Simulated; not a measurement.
# SnCl2: a trial structure relaxed, part 2 of 3

Aim: relax a trial structure of SnCl2 and see where it ends.

DFT PBE, scalar-relativistic, plane waves, PAW.

## Step 3: Rough relaxation on the coarse mesh

input.yaml

```yaml
crystal:
  lattice:
    - [4.57007087, 0.0, 0.0]
    - [0.0, 4.57007087, 0.0]
    - [0.0, 0.0, 4.32318919]
  atoms:
    - { symbol: Sn, position: [0.0, 0.0, 0.0] }
    - { symbol: Cl, position: [0.5, 0.5, 0.25516814] }
    - { symbol: Cl, position: [0.5, 0.5, 0.74483186] }
basis:
  ecutwfc: 420
kpoints:
  mp_grid: { grid: [4, 4, 4] }
hamiltonian:
  xc: pbe
scf:
  occupations: { method: gaussian, width: 0.1 }
  lower_state_search: "off"
output:
  forces: true
  stress: true
  eigenvalues: true
relax:
  adjacent_minimum: "off"
  f_tol: 0.04
  max_steps: 70
  cell: { stress_tol: 0.4 }
```

On the command line:

```
$ dft run input.yaml --threads 1 --pin off --max-ram 2560MiB --backend cpu --events-out ev --progress --plain --runs-dir out
```

Output:

```text
Warning: RAYON_NUM_THREADS=1 ignored (pool sized by the plan → 1); use --threads N
Engine: dft, x86_64-unknown-linux-gnu
Pseudopotentials: kind: paw
Pseudopotential: Sn, paw, valence charge 14, recommended cutoff 420 eV (normal), Sn.paw
Pseudopotential: Cl, paw, valence charge 7, recommended cutoff 420 eV (normal), Cl.paw
Functional definition: PBE
  parameter kappa = 0.804
  parameter beta = 0.06672455060314922
  exchange = pbe_x(kappa = kappa, mu = beta*pi^2/3)
  correlation = pbe_c(beta = beta)
Crystal: 3 atoms, lattice volume = 90.292 Å³
Basis set: ecut = 420 eV, 1775 PW (Γ), exchange–correlation on 64×64×60 points (8 copies of the dense FFT grid, shifted against one another)
Bands: 18, of which v1, the nominal top of the filled ones, is band 14 counted from 1 (13 counted from 0)
Symmetry: 16 space group operations
Space group: P4/mmm (ITA 123), of the structure as read, at distance tolerance 4.5e-5 Å
k-points: 18 of 64
Non-local potential: Sn, projectors of the file, l = 0: 2, l = 1: 2, l = 2: 2, l = 3: 2
Non-local potential: Cl, projectors of the file, l = 0: 2, l = 1: 2, l = 2: 2
PAW form: soft (Blöchl's): semilocal exchange-correlation on the pseudo side does not see the compensation charge
PAW one-centre angular grid: Sn, 590 points (default); XC on 64 Gauss nodes
PAW one-centre angular grid: Cl, 110 points (default); XC on 64 Gauss nodes
Initial density: superposition of atomic densities (neutral atoms: chi_scale 0, normalization atom), corrected by the library's trained network
Initial wavefunctions: pseudopotential atomic-orbital guess
Functional: x = pbe(κ = 0.804, μ = 0.2195149727645171), c = pbe(β = 0.06672455060314922)
SCF iter   1: F=—  HF=-8181.620681 eV  |F-HF|=—  |Δ(HF+E_count)|=         —  Δρ=7.25e-3  dr2=7.84e-2  ethr=1.77e-3  ⟨swp⟩=6.3  Hψ=1827  notcnv=0
preconditioner: auto → LDOS  [insulator: Δε(μ)=0.108 eV  Ē_g=7.553 eV  σ=0.100 eV  W_gap=0.52  n_scr=18 (ndim 8)  ℏωp=14.9 eV  f_vac=0.039  D(μ)=2.83/eV (n_scr^D=18)  ε∞_Penn≈4.9  β→1.0]
SCF iter   2: F=—  HF=-8181.599427 eV  |F-HF|=—  |Δ(HF+E_count)|=   2.13e-2  Δρ=3.70e-3  dr2=1.68e-2  ethr=2.80e-4  ⟨swp⟩=2.0  Hψ=661  notcnv=0  defer=2
SCF iter   3: F=—  HF=-8181.598265 eV  |F-HF|=—  |Δ(HF+E_count)|=   1.16e-3  Δρ=2.11e-3  dr2=6.58e-3  ethr=5.99e-5  ⟨swp⟩=2.1  Hψ=506  notcnv=0  defer=2
SCF iter   4: F=—  HF=-8181.597102 eV  |F-HF|=—  |Δ(HF+E_count)|=   1.16e-3  Δρ=7.74e-4  dr2=1.12e-3  ethr=2.35e-5  ⟨swp⟩=2.1  Hψ=419  notcnv=0  defer=2
SCF iter   5: F=—  HF=-8181.596923 eV  |F-HF|=—  |Δ(HF+E_count)|=   1.80e-4  Δρ=1.96e-4  dr2=7.17e-5  ethr=4.01e-6  ⟨swp⟩=2.0  Hψ=436  notcnv=0  defer=2
SCF iter   6: F=—  HF=-8181.596911 eV  |F-HF|=—  |Δ(HF+E_count)|=   1.17e-5  Δρ=6.09e-5  dr2=8.25e-6  ethr=2.56e-7  ⟨swp⟩=2.2  Hψ=470  notcnv=0  defer=2
SCF iter   7: F=—  HF=-8181.596910 eV  |F-HF|=—  |Δ(HF+E_count)|=   1.40e-6  Δρ=2.82e-5  dr2=9.11e-7  ethr=2.95e-8  ⟨swp⟩=2.0  Hψ=573  notcnv=0  defer=2
SCF iter   8: F=-8181.596910 eV  HF=-8181.596910 eV  |F-HF|=1.08e-8  |Δ(HF+E_count)|=   2.68e-8  Δρ=7.52e-6  dr2=8.62e-8  ethr=3.57e-10  ⟨swp⟩=4.1  Hψ=1498  notcnv=0
SCF 1 converged in 8 iterations: F = -8181.596910 eV  dr2 = 8.62e-8
relax step   1: F+E_penalty+E_count = -8181.59690961 eV  Δ(F+E_penalty+E_count) = +0.000e0 eV  max|allowed force component| = 7.481e-1 eV/Å  Δτ_max = 0.0000 Å  P = +4.800 GPa  Ω = 90.292 Å³  (8 SCF iters, dr2 threshold 1.00e-7 eV, accepted)
Crystal: 3 atoms, lattice volume = 93.165 Å³
Basis set: ecut = 420 eV, 1831 PW (Γ), exchange–correlation on 64×64×60 points (8 copies of the dense FFT grid, shifted against one another)
Initial density: handed on by an earlier stage of this run
Initial wavefunctions: those handed on with the density
iter 1 solved again at ethr=2.80e-3 eV; its pass at ethr=3.10e-3 eV (dr2=7.85e-1 eV) is discarded
SCF iter   1: F=—  HF=-8181.943569 eV  |F-HF|=—  |Δ(HF+E_count)|=         —  Δρ=1.82e-2  dr2=7.87e-1  ethr=2.80e-3  ⟨swp⟩=1.0  Hψ=2141  notcnv=0
preconditioner: auto → LDOS  [metal: Δε(μ)=0.018 eV  Ē_g=7.341 eV  σ=0.100 eV  W_gap=0.10  n_scr=18 (ndim 8)  ℏωp=14.6 eV  f_vac=0.035  D(μ)=6.66/eV (n_scr^D=80)  β→1.0]
SCF iter   2: F=—  HF=-8181.877424 eV  |F-HF|=—  |Δ(HF+E_count)|=   6.61e-2  Δρ=2.43e-3  dr2=1.43e-2  ethr=2.80e-3  ⟨swp⟩=1.0  Hψ=324  notcnv=0
SCF iter   3: F=—  HF=-8181.878008 eV  |F-HF|=—  |Δ(HF+E_count)|=   5.84e-4  Δρ=1.35e-3  dr2=1.75e-3  ethr=5.11e-5  ⟨swp⟩=2.2  Hψ=541  notcnv=0
SCF iter   4: F=—  HF=-8181.877665 eV  |F-HF|=—  |Δ(HF+E_count)|=   3.44e-4  Δρ=3.15e-4  dr2=1.07e-4  ethr=6.26e-6  ⟨swp⟩=2.9  Hψ=627  notcnv=0
SCF iter   5: F=—  HF=-8181.877662 eV  |F-HF|=—  |Δ(HF+E_count)|=   2.98e-6  Δρ=1.43e-4  dr2=2.45e-5  ethr=3.83e-7  ⟨swp⟩=2.0  Hψ=448  notcnv=0
SCF iter   6: F=—  HF=-8181.877669 eV  |F-HF|=—  |Δ(HF+E_count)|=   7.42e-6  Δρ=3.66e-5  dr2=1.13e-6  ethr=8.74e-8  ⟨swp⟩=2.4  Hψ=447  notcnv=0
SCF iter   7: F=—  HF=-8181.877670 eV  |F-HF|=—  |Δ(HF+E_count)|=   6.92e-7  Δρ=2.15e-5  dr2=6.92e-7  ethr=1.07e-9  ⟨swp⟩=7.1  Hψ=1606  notcnv=0
SCF iter   8: F=-8181.877670 eV  HF=-8181.877670 eV  |F-HF|=7.45e-8  |Δ(HF+E_count)|=   1.80e-8  Δρ=7.84e-6  dr2=1.10e-7  ethr=1.07e-9  ⟨swp⟩=2.9  Hψ=1257  notcnv=0
SCF 2 converged in 8 iterations: F = -8181.877670 eV  dr2 = 1.10e-7
relax step   2: F+E_penalty+E_count = -8181.87766965 eV  Δ(F+E_penalty+E_count) = -2.808e-1 eV  max|allowed force component| = 2.729e-1 eV/Å  Δτ_max = 0.0083 Å  P = +2.756 GPa  Ω = 93.165 Å³  energy of the carried Pulay correction = -1.437e-4 eV  (8 SCF iters, dr2 threshold 3.00e-7 eV, accepted)
Crystal: 3 atoms, lattice volume = 95.121 Å³
Basis set: ecut = 420 eV, 1847 PW (Γ), exchange–correlation on 64×64×60 points (8 copies of the dense FFT grid, shifted against one another)
SCF iter   1: F=—  HF=-8182.635894 eV  |F-HF|=—  |Δ(HF+E_count)|=         —  Δρ=2.98e-2  dr2=2.04e0  ethr=3.10e-3  ⟨swp⟩=6.7  Hψ=1754  notcnv=0
preconditioner: auto → LDOS  [insulator: Δε(μ)=0.176 eV  Ē_g=7.190 eV  σ=0.100 eV  W_gap=0.64  n_scr=18 (ndim 8)  ℏωp=14.5 eV  f_vac=0.043  D(μ)=1.19/eV (n_scr^D=6)  ε∞_Penn≈5.1  β→1.0]
SCF iter   2: F=—  HF=-8183.598907 eV  |F-HF|=—  |Δ(HF+E_count)|=   9.63e-1  Δρ=4.82e-2  dr2=5.30e0  ethr=3.10e-3  ⟨swp⟩=3.0  Hψ=762  notcnv=0  defer=3  recentre
SCF iter   3: F=—  HF=-8182.284771 eV  |F-HF|=—  |Δ(HF+E_count)|=    1.31e0  Δρ=6.71e-3  dr2=7.55e-2  ethr=3.10e-3  ⟨swp⟩=2.9  Hψ=694  notcnv=0  defer=2
SCF iter   4: F=—  HF=-8182.280002 eV  |F-HF|=—  |Δ(HF+E_count)|=   4.77e-3  Δρ=2.92e-3  dr2=2.26e-2  ethr=2.70e-4  ⟨swp⟩=1.1  Hψ=453  notcnv=0  defer=1
SCF iter   5: F=—  HF=-8182.278869 eV  |F-HF|=—  |Δ(HF+E_count)|=   1.13e-3  Δρ=1.66e-3  dr2=4.80e-3  ethr=8.09e-5  ⟨swp⟩=1.0  Hψ=323  notcnv=0  defer=1
SCF iter   6: F=—  HF=-8182.278625 eV  |F-HF|=—  |Δ(HF+E_count)|=   2.43e-4  Δρ=5.72e-4  dr2=4.85e-4  ethr=1.72e-5  ⟨swp⟩=1.0  Hψ=323  notcnv=0  defer=1
SCF iter   7: F=—  HF=-8182.278617 eV  |F-HF|=—  |Δ(HF+E_count)|=   8.60e-6  Δρ=1.56e-4  dr2=3.60e-5  ethr=1.73e-6  ⟨swp⟩=1.0  Hψ=323  notcnv=0  defer=1
SCF iter   8: F=—  HF=-8182.278579 eV  |F-HF|=—  |Δ(HF+E_count)|=   3.77e-5  Δρ=6.70e-5  dr2=6.08e-6  ethr=1.29e-7  ⟨swp⟩=2.3  Hψ=498  notcnv=0  defer=1
SCF iter   9: F=—  HF=-8182.278580 eV  |F-HF|=—  |Δ(HF+E_count)|=   8.66e-7  Δρ=3.01e-5  dr2=1.48e-6  ethr=2.17e-8  ⟨swp⟩=2.7  Hψ=494  notcnv=0  defer=1
SCF iter  10: F=—  HF=-8182.278580 eV  |F-HF|=—  |Δ(HF+E_count)|=   1.18e-9  Δρ=1.33e-5  dr2=4.15e-7  ethr=5.27e-9  ⟨swp⟩=1.5  Hψ=352  notcnv=0  defer=1
SCF iter  11: F=-8182.278580 eV  HF=-8182.278580 eV  |F-HF|=1.74e-8  |Δ(HF+E_count)|=   2.56e-8  Δρ=3.19e-6  dr2=2.23e-8  ethr=1.07e-9  ⟨swp⟩=4.3  Hψ=1034  notcnv=0
SCF 3 converged in 11 iterations: F = -8182.278580 eV  dr2 = 2.23e-8
relax step   3: F+E_penalty+E_count = -8182.27857988 eV  Δ(F+E_penalty+E_count) = -4.009e-1 eV  max|allowed force component| = 1.192e-1 eV/Å  Δτ_max = 0.0005 Å  P = +2.653 GPa  Ω = 95.121 Å³  energy of the carried Pulay correction = -2.391e-4 eV  (11 SCF iters, dr2 threshold 3.00e-7 eV, accepted)
[... from here on, the SCF cycles and remarks between the steps are left out ...]
relax step   4: F+E_penalty+E_count = -8182.81753583 eV  Δ(F+E_penalty+E_count) = -5.390e-1 eV  max|allowed force component| = 2.858e-1 eV/Å  Δτ_max = 0.0056 Å  P = +1.733 GPa  Ω = 95.725 Å³  energy of the carried Pulay correction = -2.681e-4 eV  (9 SCF iters, dr2 threshold 3.00e-7 eV, accepted)
relax step   5: F+E_penalty+E_count = -8183.36473979 eV  Δ(F+E_penalty+E_count) = -5.472e-1 eV  max|allowed force component| = 3.332e-1 eV/Å  Δτ_max = 0.0052 Å  P = +0.093 GPa  Ω = 95.783 Å³  energy of the carried Pulay correction = -2.709e-4 eV  (7 SCF iters, dr2 threshold 3.00e-7 eV, accepted)
relax step   6: F+E_penalty+E_count = -8183.94070070 eV  Δ(F+E_penalty+E_count) = -5.760e-1 eV  max|allowed force component| = 2.220e-1 eV/Å  Δτ_max = 0.0226 Å  P = +0.258 GPa  Ω = 91.438 Å³  energy of the carried Pulay correction = -5.789e-5 eV  (7 SCF iters, dr2 threshold 3.00e-7 eV, accepted)
relax step   7: F+E_penalty+E_count = -8184.52940122 eV  Δ(F+E_penalty+E_count) = -5.887e-1 eV  max|allowed force component| = 1.955e-1 eV/Å  Δτ_max = 0.0074 Å  P = +0.957 GPa  Ω = 87.615 Å³  energy of the carried Pulay correction = +1.381e-4 eV  (7 SCF iters, dr2 threshold 3.00e-7 eV, accepted)
relax step   8: F+E_penalty+E_count = -8184.99001215 eV  Δ(F+E_penalty+E_count) = -4.606e-1 eV  max|allowed force component| = 1.367e-1 eV/Å  Δτ_max = 0.0126 Å  P = +0.644 GPa  Ω = 84.495 Å³  energy of the carried Pulay correction = +3.044e-4 eV  (6 SCF iters, dr2 threshold 3.00e-7 eV, accepted)
relax step   9: F+E_penalty+E_count = -8185.21506904 eV  Δ(F+E_penalty+E_count) = -2.251e-1 eV  max|allowed force component| = 8.608e-2 eV/Å  Δτ_max = 0.0096 Å  P = +1.453 GPa  Ω = 80.571 Å³  energy of the carried Pulay correction = +5.223e-4 eV  (6 SCF iters, dr2 threshold 3.00e-7 eV, accepted)
relax step  10: F+E_penalty+E_count = -8185.24011009 eV  Δ(F+E_penalty+E_count) = -2.504e-2 eV  max|allowed force component| = 8.955e-2 eV/Å  Δτ_max = 0.0066 Å  P = +0.012 GPa  Ω = 81.361 Å³  energy of the carried Pulay correction = +4.776e-4 eV  (5 SCF iters, dr2 threshold 3.00e-7 eV, accepted)
relax step  11: F+E_penalty+E_count = -8185.24085473 eV  Δ(F+E_penalty+E_count) = -7.446e-4 eV  max|allowed force component| = 2.814e-2 eV/Å  Δτ_max = 0.0044 Å  P = +0.092 GPa  Ω = 81.345 Å³  energy of the carried Pulay correction = +4.786e-4 eV  (4 SCF iters, dr2 threshold 3.00e-7 eV, accepted)
relax step  12: F+E_penalty+E_count = -8185.46004836 eV  Δ(F+E_penalty+E_count) = -2.192e-1 eV  max|allowed force component| = 2.478e-2 eV/Å  Δτ_max = 0.0000 Å  P = +2.715 GPa  Ω = 81.345 Å³  stress off target by 7.64e0 GPa  SCF on the basis re-selected at this cell (its energy is not comparable with the rows above)  (7 SCF iters)
relax step  13: F+E_penalty+E_count = -8185.56771759 eV  Δ(F+E_penalty+E_count) = -1.077e-1 eV  max|allowed force component| = 3.742e-2 eV/Å  Δτ_max = 0.0137 Å  P = +1.538 GPa  Ω = 83.907 Å³  energy of the carried Pulay correction = -2.276e-4 eV  (6 SCF iters, dr2 threshold 3.00e-7 eV, accepted)
relax step  14: F+E_penalty+E_count = -8185.62983154 eV  Δ(F+E_penalty+E_count) = -6.211e-2 eV  max|allowed force component| = 5.134e-2 eV/Å  Δτ_max = 0.0278 Å  P = +0.965 GPa  Ω = 86.570 Å³  energy of the carried Pulay correction = -4.567e-4 eV  (6 SCF iters, dr2 threshold 3.00e-7 eV, accepted)
relax step  15: F+E_penalty+E_count = -8185.66275400 eV  Δ(F+E_penalty+E_count) = -3.292e-2 eV  max|allowed force component| = 2.550e-2 eV/Å  Δτ_max = 0.0153 Å  P = +0.419 GPa  Ω = 88.915 Å³  energy of the carried Pulay correction = -6.512e-4 eV  (5 SCF iters, dr2 threshold 3.00e-7 eV, accepted)
relax step  16: F+E_penalty+E_count = -8185.67881142 eV  Δ(F+E_penalty+E_count) = -1.606e-2 eV  max|allowed force component| = 1.416e-2 eV/Å  Δτ_max = 0.0307 Å  P = +0.216 GPa  Ω = 91.748 Å³  energy of the carried Pulay correction = -8.805e-4 eV  (6 SCF iters, dr2 threshold 3.00e-7 eV, accepted)
relax step  17: F+E_penalty+E_count = -8185.68326288 eV  Δ(F+E_penalty+E_count) = -4.451e-3 eV  max|allowed force component| = 1.103e-2 eV/Å  Δτ_max = 0.0162 Å  P = +0.038 GPa  Ω = 93.603 Å³  energy of the carried Pulay correction = -1.026e-3 eV  (5 SCF iters, dr2 threshold 3.00e-7 eV, accepted)
relax step  18: F+E_penalty+E_count = -8185.68374303 eV  Δ(F+E_penalty+E_count) = -4.802e-4 eV  max|allowed force component| = 3.017e-2 eV/Å  Δτ_max = 0.0161 Å  P = +0.043 GPa  Ω = 94.926 Å³  energy of the carried Pulay correction = -1.129e-3 eV  (7 SCF iters, accepted)
Basis set: ecut = 420 eV, 1841 PW (Γ), exchange–correlation on 50×50×100 points (8 copies of the dense FFT grid, shifted against one another)
iter 1 solved again at ethr=3.26e-7 eV; its pass at ethr=3.10e-3 eV (dr2=9.13e-5 eV) is discarded
SCF iter   1: F=—  HF=-8185.689363 eV  |F-HF|=—  |Δ(HF+E_count)|=         —  Δρ=3.14e-4  dr2=1.29e-5  ethr=3.26e-7  ⟨swp⟩=3.4  Hψ=2637  notcnv=0
preconditioner: auto → none  [insulator: Δε(μ)=2.629 eV  Ē_g=15.563 eV  σ=0.100 eV  W_gap=1.00  n_scr=16 (ndim 8)  ℏωp=20.2 eV  f_vac=0.212  D(μ)=0.00/eV (n_scr^D=0)  ε∞_Penn≈2.7]
SCF iter   2: F=—  HF=-8185.689522 eV  |F-HF|=—  |Δ(HF+E_count)|=   1.58e-4  Δρ=1.56e-4  dr2=2.95e-6  ethr=4.60e-8  ⟨swp⟩=2.3  Hψ=483  notcnv=0
SCF iter   3: F=—  HF=-8185.689606 eV  |F-HF|=—  |Δ(HF+E_count)|=   8.42e-5  Δρ=1.88e-5  dr2=5.94e-7  ethr=1.05e-8  ⟨swp⟩=2.1  Hψ=487  notcnv=0
SCF iter   4: F=—  HF=-8185.689606 eV  |F-HF|=—  |Δ(HF+E_count)|=   1.32e-7  Δρ=6.34e-6  dr2=3.62e-8  ethr=2.12e-9  ⟨swp⟩=2.2  Hψ=462  notcnv=0
SCF iter   5: F=-8185.689606 eV  HF=-8185.689606 eV  |F-HF|=3.32e-9  |Δ(HF+E_count)|=   5.84e-8  Δρ=1.85e-6  dr2=1.46e-9  ethr=6.86e-12  ⟨swp⟩=3.9  Hψ=1413  notcnv=0
SCF 19 converged in 5 iterations: F = -8185.689606 eV  dr2 = 1.46e-9
relax step  19: F+E_penalty+E_count = -8185.68960590 eV  Δ(F+E_penalty+E_count) = -5.863e-3 eV  max|allowed force component| = 2.898e-2 eV/Å  Δτ_max = 0.0000 Å  P = +0.125 GPa  Ω = 94.926 Å³  stress off target by 3.94e-1 GPa  SCF on the basis re-selected at this cell (its energy is not comparable with the rows above)  (5 SCF iters)
basis re-selected at this cell: Δ(F+E_penalty+E_count) = -5.863e-3 eV, ΔP = +0.082 GPa vs the last step (what re-selecting the basis moved, of the pressure what is left beyond the Pulay correction that the steps carried, after the strain that the cell walked since its last selection, with what the two solves' SCF thresholds leave and, on support functions, any second-order correction that the steps lacked; it is no measure of the basis error at this ecutwfc). The dense FFT grid was sized anew with the basis: this SCF ran on 25×25×50 points, the steps before it on 25×25×45, so part of this shift can come from that change (see relax.cell in the input reference). This SCF's stress stands 3.94e-1 GPa from its target on what of the cell is left free (relax.cell.stress_tol is 4.00e-1 GPa) and its largest allowed force component is 2.90e-2 eV/Å (relax.f_tol is 4.00e-2 eV/Å): within both
SCF converged after 5 iterations
Free energy (F): -8185.689606 eV
Harris-Foulkes:  -8185.689606 eV  (|F-HF|=3.32e-9)
Internal energy: -8185.689606 eV  (E = F + TS)
E sigma→0 (E₀):  -8185.689606 eV
Fermi energy:    3.635624 eV
--- Per-component energies (eV) ---
  E_band       = -226.869902
  E_kinetic    = 504.614534
  E_local      = -2326.787666  (includes V_loc(G=0)·N_el)
  E_nonlocal   = 23.613121
  E_hartree    = 1125.346909
  E_xc         = -597.244874
  E_vxc        = -339.857829  (∫ρ·V_xc dr)
  E_paw        = -5448.764313  (= ΣΔE_a)
  E_vpaw       = -339.145947  (= ΣTr[D̂ρ^β])
  E_aug_tail   = 0.000179  (compensation charges beyond the density's cutoff)
  E_ewald      = -1466.467496
  E_smearing   = -0.000000  (= −TS)
  E_closure    = -0.000000  (closes the sum)
  Σ components = -8185.689606   (vs F -8185.689606, Δ=0.00e0)
--- Forces (eV/Å), atoms counted from 1 ---
  atom   1  Sn     0.00000000     0.00000000     0.00000000
  atom   2  Cl     0.00000000     0.00000000     0.02897581
  atom   3  Cl    -0.00000000     0.00000000    -0.02897581
  max |Σ_I F_I| component: 0.00e0 eV/Å
--- Stress (GPa, compression-positive) ---
       -0.009191       0.000000       0.000000
        0.000000      -0.009191       0.000000
        0.000000       0.000000       0.394255
  P = ⅓ Tr σ = 0.1253 GPa (1.253 kbar)
--- Band table (eV; the first three rows and the last of 18) ---
  k-point 0: bands = ["-18.3819", "-18.3415", "-18.3022", "-18.3022", "-18.2893", "-11.7742", "-11.1903", "-3.7486", "0.7122", "0.7122", "1.2208", "1.3732", "1.4165", "1.4165", "5.1462", "8.3307", "8.3307", "9.2955"]
  k-point 1: bands = ["-18.3819", "-18.3415", "-18.3022", "-18.3022", "-18.2893", "-11.7611", "-11.2077", "-3.7164", "0.7229", "0.7229", "1.0395", "1.4015", "1.4015", "1.5094", "5.0433", "8.3499", "8.3499", "9.3147"]
  k-point 2: bands = ["-18.3819", "-18.3415", "-18.3023", "-18.3023", "-18.2893", "-11.7471", "-11.2259", "-3.6835", "0.7341", "0.7341", "0.9240", "1.3862", "1.3862", "1.5797", "4.9478", "8.3692", "8.3692", "9.3347"]
  k-point 17: bands = ["-18.3482", "-18.3228", "-18.3228", "-18.3026", "-18.2790", "-10.9988", "-10.7574", "-1.6706", "-1.3207", "-1.3207", "0.0571", "0.0571", "0.3500", "1.6024", "4.9713", "5.4929", "5.4929", "12.6368"]
--- Relaxed structure (17 steps of the walk, 17 accepted, 2 SCFs on fresh bases) ---
  F+E_penalty+E_count = -8185.68960590 eV   max|allowed force component| = 2.898e-2 eV/Å   (the final SCF, on the basis selected at the relaxed cell)
  cell:  # Å, volume = 94.9258 Å³
    - [3.626685402799248, -3.897772082348577e-33, 0.0]
    - [-2.328240579271525e-33, 3.6266854027992474, 0.0]
    - [0.0, 0.0, 7.217130978648555]
  atoms:
    - { symbol: Sn, position: [-6.624506716671056e-35, -1.3032266268042052e-36, 2.6750675635314287e-19] }
    - { symbol: Cl, position: [0.5, 0.5, 0.22351249881625795] }
    - { symbol: Cl, position: [0.5, 0.5, 0.7764875011837421] }
```

Run time: 28 s. Hardware: 1 thread of Intel Xeon Platinum 8488C (Sapphire Rapids), shared host; peak memory 0.42 GiB.

The steps of the relaxation:

```csv
step,E - E(step 1) (eV/cell),largest force component (eV/Å),pressure (GPa),volume (Å³)
1,0.0000,0.7481,4.80,90.29
2,-0.2808,0.2729,2.76,93.16
3,-0.6817,0.1192,2.65,95.12
4,-1.2206,0.2858,1.73,95.73
5,-1.7678,0.3332,0.09,95.78
6,-2.3438,0.2220,0.26,91.44
7,-2.9325,0.1955,0.96,87.62
8,-3.3931,0.1367,0.64,84.50
9,-3.6182,0.0861,1.45,80.57
10,-3.6432,0.0895,0.01,81.36
11,-3.6439,0.0281,0.09,81.34
12,-3.8631,0.0248,2.71,81.34
13,-3.9708,0.0374,1.54,83.91
14,-4.0329,0.0513,0.97,86.57
15,-4.0658,0.0255,0.42,88.91
16,-4.0819,0.0142,0.22,91.75
17,-4.0864,0.0110,0.04,93.60
18,-4.0868,0.0302,0.04,94.93
19,-4.0927,0.0290,0.13,94.93
```

Step 1 is the start. Steps 12, 19 each repeat the geometry before them on a plane-wave basis chosen anew, so the energy can jump there without any move.

|  | before | after | change |
| --- | --- | --- | --- |
| a (Å) | 4.570 | 3.627 | -20.6 % |
| b (Å) | 4.570 | 3.627 | -20.6 % |
| c (Å) | 4.323 | 7.217 | +66.9 % |
| volume (Å³/atom) | 30.10 | 31.64 | +5.1 % |
| shortest distance (Å) | 2.117 | 3.030 | +43.1 % |
| space group (0.01 Å) | P4/mmm | P4/mmm | same |

The run keeps the 16 symmetry operations of the start, so it could not have lowered the symmetry.

## Step 4: Another rough relaxation

The end of the coarse run is made exact in the group found at a tolerance of 0.06 Å and reduced to its primitive cell.

input.yaml

```yaml
crystal:
  lattice:
    - [3.6266854028, 0.0, 0.0]
    - [0.0, 3.6266854028, 0.0]
    - [0.0, 0.0, 7.2171309786]
  atoms:
    - { symbol: Sn, position: [0.0, 0.0, 0.0] }
    - { symbol: Cl, position: [0.5, 0.5, 0.2235124988] }
    - { symbol: Cl, position: [0.5, 0.5, 0.7764875012] }
basis:
  ecutwfc: 420
kpoints:
  mp_grid: { grid: [6, 6, 4] }
hamiltonian:
  xc: pbe
scf:
  occupations: { method: gaussian, width: 0.1 }
  lower_state_search: "off"
output:
  forces: true
  stress: true
  eigenvalues: true
relax:
  adjacent_minimum: "off"
  f_tol: 0.04
  max_steps: 70
  cell: { stress_tol: 0.4 }
```

On the command line:

```
$ dft run input.yaml --threads 1 --pin off --max-ram 2560MiB --backend cpu --events-out ev --progress --plain --runs-dir out
```

Output, shortened:

```text
Warning: RAYON_NUM_THREADS=1 ignored (pool sized by the plan → 1); use --threads N
[...]
[... 4 set-up lines as earlier in the session ...]
[...]
Crystal: 3 atoms, lattice volume = 94.926 Å³
[...]
  F+E_penalty+E_count = -8185.70321798 eV   max|allowed force component| = 3.148e-2 eV/Å   (the final SCF, on the basis selected at the relaxed cell)
  cell:  # Å, volume = 95.0226 Å³
    - [3.616162676547098, 1.5311659100051319e-34, 0.0]
    - [1.5311659100051319e-34, 3.616162676547098, 0.0]
    - [0.0, 0.0, 7.266592079242376]
  atoms:
    - { symbol: Sn, position: [-4.4253676348204724e-36, 1.3829273858813976e-36, 0.0] }
    - { symbol: Cl, position: [0.5, 0.5, 0.22425139132731509] }
    - { symbol: Cl, position: [0.5, 0.5, 0.7757486086726849] }
```

It took 7 s on 1 thread of Intel Xeon Platinum 8488C (Sapphire Rapids), shared host; peak memory 0.43 GiB.

The steps of the relaxation:

| step | energy from step 1 (eV/cell) | largest force component (eV/Å) | pressure (GPa) | volume (Å³) |
| --- | --- | --- | --- | --- |
| 1 | 0.0000 | 0.0428 | 0.07 | 94.93 |
| 2 | -0.0014 | 0.0315 | -0.02 | 95.02 |
| 3 | -0.0014 | 0.0315 | -0.02 | 95.02 |

Step 1 is the start. Step 3 repeats the geometry before it on a plane-wave basis chosen anew for that cell, so its energy need not be comparable with the rows above.

|  | before | after | change |
| --- | --- | --- | --- |
| a (Å) | 3.627 | 3.616 | -0.3 % |
| b (Å) | 3.627 | 3.616 | -0.3 % |
| c (Å) | 7.217 | 7.267 | +0.7 % |
| volume (Å³/atom) | 31.64 | 31.67 | +0.1 % |
| shortest distance (Å) | 3.030 | 3.032 | +0.1 % |
| space group (0.01 Å) | P4/mmm | P4/mmm | same |

Forces and stress were held to the start's 16 operations: a distortion of lower symmetry was not tested.

(Part 2 of 3 ends here.)
